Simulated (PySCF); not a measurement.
# C3H9Dy (Dy(CH3)3): the cost of one run

Method: r2SCAN, Dy lcecp-1-SVP with ECP55, C def2-SVP, H def2-SVP; scalar-relativistic core potentials, no spin–orbit coupling; program: PySCF 2.14.0.

4 further runs of the same task are left out: 2 for a known fault of the program, 2 that didn't finish.

## Step 1: The starting structure

13 atoms, charge 0, spin multiplicity 1.

Bond lengths: Dy1–C2 2.439 Å, Dy1–C6 2.439 Å, Dy1–C10 2.439 Å, C2–H3 1.090 Å, C2–H4 1.090 Å, C2–H5 1.090 Å, C6–H7 1.090 Å, C6–H8 1.090 Å, C6–H9 1.090 Å, C10–H11 1.090 Å, C10–H12 1.090 Å, C10–H13 1.090 Å. Angles: C2–Dy1–C6 120.0°, C2–Dy1–C10 120.0°, C6–Dy1–C10 120.0°, Dy1–C2–H3 109.5°, Dy1–C2–H4 109.5°, Dy1–C2–H5 109.5°, H3–C2–H4 109.5°, H3–C2–H5 109.5°, H4–C2–H5 109.5°, Dy1–C6–H7 109.5°, Dy1–C6–H8 109.5°, Dy1–C6–H9 109.5°, H7–C6–H8 109.5°, H7–C6–H9 109.5°, H8–C6–H9 109.5°, Dy1–C10–H11 109.5°, Dy1–C10–H12 109.5°, Dy1–C10–H13 109.5° and more.

Geometry (Å):

```mol
C3H9Dy
  3D, bonds by distance, orders not assigned

 13 12  0  0  0  0  0  0  0  0999 V2000
    0.0000    0.0000    0.0000 Dy  0  0
    2.4391    0.0000    0.0000 C   0  0
    2.8024    0.5138   -0.8900 H   0  0
    2.8024    0.5138    0.8900 H   0  0
    2.8024   -1.0277    0.0000 H   0  0
   -1.2196    2.1123    0.0000 C   0  0
   -1.8462    2.1700   -0.8900 H   0  0
   -1.8462    2.1700    0.8900 H   0  0
   -0.5112    2.9408    0.0000 H   0  0
   -1.2196   -2.1123    0.0000 C   0  0
   -0.9562   -2.6839   -0.8900 H   0  0
   -0.9562   -2.6839    0.8900 H   0  0
   -2.2912   -1.9131    0.0000 H   0  0
  1  2  8  0
  1  6  8  0
  1 10  8  0
  2  3  8  0
  2  4  8  0
  2  5  8  0
  6  7  8  0
  6  8  8  0
  6  9  8  0
 10 11  8  0
 10 12  8  0
 10 13  8  0
M  END
```

Formal oxidation states: Dy +3. Each metal's 9 4f electrons lie in its core potential, so multiplicities, spins and levels count the valence alone.

## Step 2: SCF at the start, singlet

Input file run.py (the lines that set the calculation):

```python
mol = gto.M(atom='''
Dy     0.00000     0.00000     0.00000
C      2.43910     0.00000     0.00000
H      2.80240     0.51380    -0.89000
H      2.80240     0.51380     0.89000
H      2.80240    -1.02770     0.00000
C     -1.21960     2.11230     0.00000
H     -1.84620     2.17000    -0.89000
H     -1.84620     2.17000     0.89000
H     -0.51120     2.94080     0.00000
C     -1.21960    -2.11230     0.00000
H     -0.95620    -2.68390    -0.89000
H     -0.95620    -2.68390     0.89000
H     -2.29120    -1.91310     0.00000''',
    basis={'Dy': 'lcecp-1-SVP', 'C': 'def2-SVP', 'H': 'def2-SVP'},
    ecp={'Dy': 'lcecp-1-SVP'},
    charge=0, spin=0)
mf = dft.RKS(mol, xc='R2SCAN')
mf.grids.atom_grid = (50, 194)  # f atoms: unpruned, at least (60, 302)
mf = mf.density_fit()  # fitting sets: Dy AutoAux, C def2-universal-JKFIT, H def2-universal-JKFIT
mf.conv_tol = 1e-08; mf.max_cycle = 55
mf.kernel(dm0)  # dm0: free metal ions and neutral atoms
```

On the command line:

```
$ OMP_NUM_THREADS=2 python run.py
```

**Question.** How long does this run take on 2 threads of Intel Xeon Platinum 8488C (Sapphire Rapids), shared host, and how much memory does it need?

About 7.9 s, with a peak of 0.84 GiB.
